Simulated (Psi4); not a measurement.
# PBE0/def2-SVPD run of BNH2Cl2 (SMILES NB(Cl)Cl), part 2 of 2

Psi4 1.11. The steps go on from the part before.

## 3. The triplet, same level

The input, job.in:

```
memory 1600 MB

molecule {
  0 3
  N      0.479500     0.537500     0.353200
  B     -0.329000    -0.400500    -0.264400
  Cl    -2.038200    -0.065500    -0.525000
  Cl     0.342900    -1.939100    -0.796300
  H      1.458300     0.378700     0.517300
  H      0.128700     1.425000     0.668800
  units angstrom
  symmetry c1
  no_reorient
  no_com
}

set reference uks
set puream true
set e_convergence 1e-09
set d_convergence 1e-08
set scf_type pk
set dft_radial_points 99
set dft_spherical_points 590
set maxiter 200

result, w = energy('pbe0/def2-SVPD', return_wfn=True)
oeprop(w, 'LOWDIN_CHARGES', 'MULLIKEN_CHARGES', 'WIBERG_LOWDIN_INDICES')
```

Launch:

```bash
psi4 -i job.in -o job.out -n 1
```

job.out:

```text
Psi4 1.11 release

   => Loading Basis Set <=

    Name: DEF2-SVPD
    Role: ORBITAL
    Keyword: BASIS

         ---------------------------------------------------------
                                   SCF
                              UKS Reference
                        1 Threads,   1525 MiB Core
         ---------------------------------------------------------

  ==> Geometry <==

    Molecular point group: c1
    Full point group: C1

    Geometry (in Angstrom), charge = 0, multiplicity = 3:

       Center              X                  Y                   Z               Mass
    ------------   -----------------  -----------------  -----------------  -----------------
         N            0.479500000000     0.537500000000     0.353200000000    14.003074004430
         B           -0.329000000000    -0.400500000000    -0.264400000000    11.009305360000
         CL          -2.038200000000    -0.065500000000    -0.525000000000    34.968852682000
         CL           0.342900000000    -1.939100000000    -0.796300000000    34.968852682000
         H            1.458300000000     0.378700000000     0.517300000000     1.007825032230
         H            0.128700000000     1.425000000000     0.668800000000     1.007825032230

  Running in c1 symmetry.

  Rotational constants: A =      0.10346  B =      0.10052  C =      0.05098 [cm^-1]
  Rotational constants: A =   3101.76469  B =   3013.43526  C =   1528.48770 [MHz]
  Nuclear repulsion =  182.134356758562689

  Charge       = 0
  Multiplicity = 3
  Electrons    = 48
  Nalpha       = 25
  Nbeta        = 23

  ==> Algorithm <==

  SCF Algorithm Type is PK.
  DIIS enabled.
  MOM disabled.
  Fractional occupation disabled.
  Guess Type is SAD.
  Energy threshold   = 1.00e-09
  Density threshold  = 1.00e-08
  Integral threshold = 1.00e-12

  ==> Primary Basis <==

  Basis Set: DEF2-SVPD
    Blend: DEF2-SVPD
    Number of shells: 46
    Number of basis functions: 110
    Number of Cartesian functions: 118
    Spherical Harmonics?: true
    Max angular momentum: 2

  ==> DFT Potential <==

   => LibXC <=

    Version 7.1.2

   => Composite Functional: PBE0 <=

    PBE0 Hyb-GGA Exchange-Correlation Functional

    Deriv               =              1
    GGA                 =           TRUE
    Meta                =          FALSE

    Exchange Hybrid     =           TRUE
    MP2 Hybrid          =          FALSE

   => Exchange Functionals <=

    0.7500   Perdew, Burke & Ernzerhof

   => Exact (HF) Exchange <=

    0.2500               HF

   => Correlation Functionals <=

    1.0000   Perdew, Burke & Ernzerhof

   => LibXC Density Thresholds  <==

    XC_HYB_GGA_XC_PBEH:  1.00E-15

   => Molecular Quadrature <=

    Radial Scheme          =       TREUTLER
    Pruning Scheme         =           NONE
    Nuclear Scheme         =       TREUTLER

    Blocking Scheme        =         OCTREE
    BS radius alpha        =              1
    Pruning alpha          =              1
    Radial Points          =             99
    Spherical Points       =            590
    Total Points           =         334688
    Total Blocks           =           2487
    Max Points             =            256
    Max Functions          =            107
    Weights Tolerance      =       1.00E-15

  ==> Integral Setup <==

  Using in-core PK algorithm.
   Calculation information:
      Number of atoms:                   6
      Number of AO shells:              46
      Number of primitives:             82
      Number of atomic orbitals:       118
      Number of basis functions:       110

      Integral cutoff                 1.00e-12
      Number of threads:                 1

  Performing in-core PK
  Using 37277130 doubles for integral storage.
  We computed 554541 shell quartets total.
  Whereas there are 584821 unique shell quartets.

  ==> DiskJK: Disk-Based J/K Matrices <==

    J tasked:                  Yes
    K tasked:                  Yes
    wK tasked:                  No
    Memory [MiB]:             1117
    Schwarz Cutoff:          1E-12

  Cached 3.0% of DFT collocation blocks in 0.027 [GiB].

  Minimum eigenvalue in the overlap matrix is 8.1867837203E-05.
  Reciprocal condition number of the overlap matrix is 9.8328336535E-06.
    Using symmetric orthogonalization.

  ==> Pre-Iterations <==

  SCF Guess: Superposition of Atomic Densities via on-the-fly atomic UHF (no occupation information).

   -------------------------
    Irrep   Nso     Nmo
   -------------------------
     A        110     110
   -------------------------
    Total     110     110
   -------------------------

  ==> Iterations <==

                        Total Energy        Delta E     RMS |[F,P]|

   @UKS iter SAD: -1000.39644884042002   -1.00040e+03   0.00000e+00
   @UKS iter   1: -1000.04273884561076    3.53710e-01   7.31493e-03 ADIIS/DIIS
   @UKS iter   2:  -998.89552865564144    1.14721e+00   1.35326e-02 ADIIS/DIIS
   @UKS iter   3: -1000.32082915285991   -1.42530e+00   2.01614e-03 ADIIS/DIIS
   @UKS iter   4: -1000.28018627469351    4.06429e-02   3.73639e-03 ADIIS/DIIS
   @UKS iter   5: -1000.33870570963120   -5.85194e-02   2.45966e-03 ADIIS/DIIS
   @UKS iter   6: -1000.36754868764547   -2.88430e-02   1.57633e-03 ADIIS/DIIS
   @UKS iter   7: -1000.38678674204129   -1.92381e-02   2.10179e-04 ADIIS/DIIS
   @UKS iter   8: -1000.38724381003260   -4.57068e-04   4.61765e-05 DIIS
   @UKS iter   9: -1000.38727634212864   -3.25321e-05   1.68323e-05 DIIS
   @UKS iter  10: -1000.38728064147563   -4.29935e-06   1.74326e-05 DIIS
   @UKS iter  11: -1000.38728278855012   -2.14707e-06   2.06479e-06 DIIS
   @UKS iter  12: -1000.38728282082275   -3.22726e-08   8.18005e-07 DIIS
   @UKS iter  13: -1000.38728282563500   -4.81225e-09   2.96566e-07 DIIS
   @UKS iter  14: -1000.38728282622969   -5.94696e-10   1.44702e-07 DIIS
   @UKS iter  15: -1000.38728282640898   -1.79284e-10   1.93207e-08 DIIS
   @UKS iter  16: -1000.38728282641284   -3.86535e-12   6.60445e-09 DIIS
  Energy and wave function converged.

  ==> Post-Iterations <==

   Electrons on quadrature grid:
      Nalpha   =   25.0000001871 ; deviation = 1.871e-07
      Nbeta    =   23.0000001556 ; deviation = 1.556e-07
      Ntotal   =   48.0000003426 ; deviation = 3.426e-07

   @Spin Contamination Metric:   7.813782903E-03
   @S^2 Expected:                2.000000000E+00
   @S^2 Observed:                2.007813783E+00
   @S   Expected:                1.000000000E+00
   @S   Observed:                1.000000000E+00

    Orbital Energies [Eh]
    ---------------------

    Alpha Occupied:

       1A   -101.684034     2A   -101.683995     3A    -14.520565
       4A     -9.530447     5A     -9.530424     6A     -7.268241
       7A     -7.268225     8A     -7.266769     9A     -7.266766
      10A     -7.262896    11A     -7.262884    12A     -6.806266
      13A     -1.008734    14A     -0.860114    15A     -0.834077
      16A     -0.627880    17A     -0.614173    18A     -0.475832
      19A     -0.464280    20A     -0.409743    21A     -0.366415
      22A     -0.345689    23A     -0.338744    24A     -0.315267
      25A     -0.089319

    Alpha Virtual:

      26A     -0.018889    27A      0.039152    28A      0.040519
      29A      0.064783    30A      0.072428    31A      0.084297
      32A      0.090135    33A      0.099780    34A      0.107520
      35A      0.130917    36A      0.133088    37A      0.145527
      38A      0.152800    39A      0.161639    40A      0.188078
      41A      0.189605    42A      0.205837    43A      0.209676
      44A      0.244627    45A      0.249330    46A      0.280418
      47A      0.289173    48A      0.317583    49A      0.328049
      50A      0.332724    51A      0.342109    52A      0.344860
      53A      0.350308    54A      0.359134    55A      0.365113
      56A      0.369129    57A      0.375744    58A      0.388985
      59A      0.396613    60A      0.412110    61A      0.437641
      62A      0.456769    63A      0.484317    64A      0.514038
      65A      0.574113    66A      0.580880    67A      0.594065
      68A      0.633042    69A      0.640511    70A      0.847064
      71A      0.864187    72A      0.912478    73A      0.922459
      74A      0.940633    75A      0.947071    76A      0.956211
      77A      0.967286    78A      0.992971    79A      0.999580
      80A      1.017166    81A      1.020515    82A      1.023642
      83A      1.046688    84A      1.087157    85A      1.096188
      86A      1.220356    87A      1.231340    88A      1.252306
      89A      1.292710    90A      1.336624    91A      1.338030
      92A      1.375971    93A      1.377202    94A      1.549068
      95A      1.596854    96A      1.625469    97A      1.688400
      98A      1.733071    99A      1.736915   100A      1.789671
     101A      1.844265   102A      1.869630   103A      1.992661
     104A      2.320463   105A      2.370404   106A      2.513748
     107A      2.545411   108A      2.967085   109A      3.236091
     110A      3.451215

    Beta Occupied:

       1A   -101.682693     2A   -101.682653     3A    -14.502066
       4A     -9.529177     5A     -9.529153     6A     -7.268045
       7A     -7.268029     8A     -7.262180     9A     -7.262168
      10A     -7.261662    11A     -7.261658    12A     -6.795516
      13A     -0.959504    14A     -0.846448    15A     -0.823889
      16A     -0.614422    17A     -0.592168    18A     -0.449331
      19A     -0.402375    20A     -0.361027    21A     -0.341646
      22A     -0.312027    23A     -0.308182

    Beta Virtual:

      24A     -0.239747    25A     -0.011305    26A      0.042449
      27A      0.048808    28A      0.058577    29A      0.068853
      30A      0.082695    31A      0.087998    32A      0.096000
      33A      0.112422    34A      0.112900    35A      0.132949
      36A      0.151966    37A      0.155538    38A      0.164742
      39A      0.169656    40A      0.193766    41A      0.194938
      42A      0.216639    43A      0.217178    44A      0.252994
      45A      0.255502    46A      0.289598    47A      0.296814
      48A      0.327445    49A      0.340768    50A      0.345860
      51A      0.346074    52A      0.353374    53A      0.356002
      54A      0.371305    55A      0.376911    56A      0.381905
      57A      0.385227    58A      0.408140    59A      0.414396
      60A      0.419236    61A      0.441124    62A      0.468743
      63A      0.490240    64A      0.532037    65A      0.587743
      66A      0.595899    67A      0.632788    68A      0.645430
      69A      0.646109    70A      0.864183    71A      0.876790
      72A      0.931799    73A      0.945562    74A      0.953845
      75A      0.963604    76A      0.967761    77A      0.997740
      78A      1.010146    79A      1.020438    80A      1.024127
      81A      1.030971    82A      1.031325    83A      1.055619
      84A      1.093403    85A      1.107326    86A      1.236713
      87A      1.243566    88A      1.274614    89A      1.295040
      90A      1.344398    91A      1.380852    92A      1.393447
      93A      1.414794    94A      1.553270    95A      1.610519
      96A      1.632376    97A      1.707993    98A      1.755545
      99A      1.763904   100A      1.792867   101A      1.861132
     102A      1.878045   103A      2.005595   104A      2.354407
     105A      2.375221   106A      2.579097   107A      2.600995
     108A      3.000753   109A      3.253941   110A      3.460778

    Final Occupation by Irrep:
              A
    DOCC [    23 ]
    SOCC [     2 ]
    NA   [    25 ]
    NB   [    23 ]

  @UKS Final Energy: -1000.38728282641284

   => Energetics <=

    Nuclear Repulsion Energy =            182.1343567585626886
    One-Electron Energy =               -1741.3321379108710971
    Two-Electron Energy =                 610.0714429890206247
    DFT Exchange-Correlation Energy =     -51.2609446631251018
    Empirical Dispersion Energy =           0.0000000000000000
    VV10 Nonlocal Energy =                  0.0000000000000000
    Total Energy =                      -1000.3872828264128430

  UHF NO Occupations:
  HONO-2 :   23  A 1.9986366
  HONO-1 :   24  A 1.0000000
  HONO-0 :   25  A 1.0000000
  LUNO+0 :   26  A 0.0013634
  LUNO+1 :   27  A 0.0011107
  LUNO+2 :   28  A 0.0007187
  LUNO+3 :   29  A 0.0002348

Computation Completed

Properties will be evaluated at   0.000000,   0.000000,   0.000000 [a0]

Properties computed using the SCF density matrix

 Multipole Moments:

 ------------------------------------------------------------------------------------
     Multipole            Electronic (a.u.)      Nuclear  (a.u.)        Total (a.u.)
 ------------------------------------------------------------------------------------

 L = 1.  Multiply by 2.5417464519 to convert [e a0] to [Debye]
 Dipole X            :         49.4472829          -48.2288343            1.2184486
 Dipole Y            :         59.0777649          -57.6640479            1.4137171
 Dipole Z            :         38.9626455          -38.0318721            0.9307733
 Magnitude           :                                                    2.0855579

 ------------------------------------------------------------------------------------

	total time  =         28 seconds =       0.47 minutes

Properties will be evaluated at   0.000000,   0.000000,   0.000000 [a0]
OEProp: No title given, name of density matrix used for the following properties is 'SCF alpha density'
  Mulliken Charges: (a.u.)
   Center  Symbol    Alpha    Beta     Spin     Total
       1     N     3.76964  2.97931  0.79033  0.25104
       2     B     2.64450  1.81423  0.83027  0.54127
       3    CL     8.83413  8.63022  0.20391 -0.46436
       4    CL     8.83415  8.63022  0.20393 -0.46437
       5     H     0.45882  0.47304 -0.01422  0.06814
       6     H     0.45875  0.47297 -0.01422  0.06827

   Total alpha = 25.00000, Total beta = 23.00000, Total charge = -0.00000

  Lowdin Charges: (a.u.)
   Center  Symbol    Alpha    Beta     Spin     Total
       1     N     3.77280  2.94620  0.82660  0.28100
       2     B     3.20079  2.64207  0.55873 -0.84286
       3    CL     8.50962  8.22634  0.28328  0.26404
       4    CL     8.50963  8.22634  0.28329  0.26403
       5     H     0.50359  0.47954  0.02406  0.01687
       6     H     0.50356  0.47951  0.02405  0.01693

  Total alpha = 25.00000, Total beta = 23.00000, Total charge = -0.00000

  Wiberg Bond Indices using Orthogonal Lowdin Orbitals:

  Total Bond Index:
  Irrep: 1 Size: 6 x 6

                 1                   2                   3                   4                   5

    1     0.00000000000000     1.33650951194592     0.37010620517652     0.37013759964011     1.05689015006064
    2     1.33650951194592     0.00000000000000     1.94202468772322     1.94193148817687     0.15288462030952
    3     0.37010620517652     1.94202468772322     0.00000000000000     0.42483978192458     0.03180964057116
    4     0.37013759964011     1.94193148817687     0.42483978192458     0.00000000000000     0.07067483630800
    5     1.05689015006064     0.15288462030952     0.03180964057116     0.07067483630800     0.00000000000000
    6     1.05682569286675     0.15287501428985     0.07066266015698     0.03181111204080     0.13689327231710

                 6

    1     1.05682569286675
    2     0.15287501428985
    3     0.07066266015698
    4     0.03181111204080
    5     0.13689327231710
    6     0.00000000000000

  Alpha Contribution:
  Irrep: 1 Size: 6 x 6

                 1                   2                   3                   4                   5

    1     0.00000000000000     0.76406193703498     0.15073758225861     0.15073989889824     0.57005660524096
    2     0.76406193703498     0.00000000000000     1.01129363346928     1.01124475223787     0.07493314063163
    3     0.15073758225861     1.01129363346928     0.00000000000000     0.19080510516851     0.01088082418909
    4     0.15073989889824     1.01124475223787     0.19080510516851     0.00000000000000     0.02871860293597
    5     0.57005660524096     0.07493314063163     0.01088082418909     0.02871860293597     0.00000000000000
    6     0.57001656554491     0.07492807285071     0.02871480573722     0.01088082033229     0.07005493426426

                 6

    1     0.57001656554491
    2     0.07492807285071
    3     0.02871480573722
    4     0.01088082033229
    5     0.07005493426426
    6     0.00000000000000

  Beta Contribution:
  Irrep: 1 Size: 6 x 6

                 1                   2                   3                   4                   5

    1     0.00000000000000     0.57244757491094     0.21936862291791     0.21939770074187     0.48683354481968
    2     0.57244757491094     0.00000000000000     0.93073105425394     0.93068673593900     0.07795147967789
    3     0.21936862291791     0.93073105425394     0.00000000000000     0.23403467675607     0.02092881638207
    4     0.21939770074187     0.93068673593900     0.23403467675607     0.00000000000000     0.04195623337203
    5     0.48683354481968     0.07795147967789     0.02092881638207     0.04195623337203     0.00000000000000
    6     0.48680912732184     0.07794694143915     0.04194785441976     0.02093029170851     0.06683833805283

                 6

    1     0.48680912732184
    2     0.07794694143915
    3     0.04194785441976
    4     0.02093029170851
    5     0.06683833805283
    6     0.00000000000000

  Atomic Valences:

 #  #
 Irrep: 1
      1:    4.190469159689947
      2:    5.526225322445391
      3:    2.839442975552460
      4:    2.839394818090357
      5:    1.449152519566424
      6:    1.449067751671489

    Psi4 run time: 0:00:27.14
```

It took 28 s on 1 thread of Intel Xeon 6975P-C (Granite Rapids), shared host; peak memory 0.54 GiB.

## 4. Summary of results

What follows sums up all 2 parts.

At PBE0/def2-SVPD:

| quantity | value |
| --- | --- |
| singlet: total energy | -1000.61945 Eh |
| singlet: dipole moment | 2.86 D |
| singlet: HOMO energy | -8.70 eV |
| singlet: LUMO energy | -0.03 eV |
| singlet: HOMO–LUMO gap | 8.67 eV |
| triplet: total energy | -1000.38728 Eh |
| triplet: dipole moment | 5.30 D |
| triplet: HOMO energy (highest over α and β) | -2.43 eV |
| triplet: ⟨S²⟩ | 2.008 |
| vertical energy of the triplet above the singlet | 6.318 eV |

What this shows: At this shape the triplet lies 6.32 eV (610 kJ/mol) above the singlet. Mulliken charges (triplet) run from -0.46 on Cl4 to +0.54 on B2; in a basis this large or diffuse they mean little.
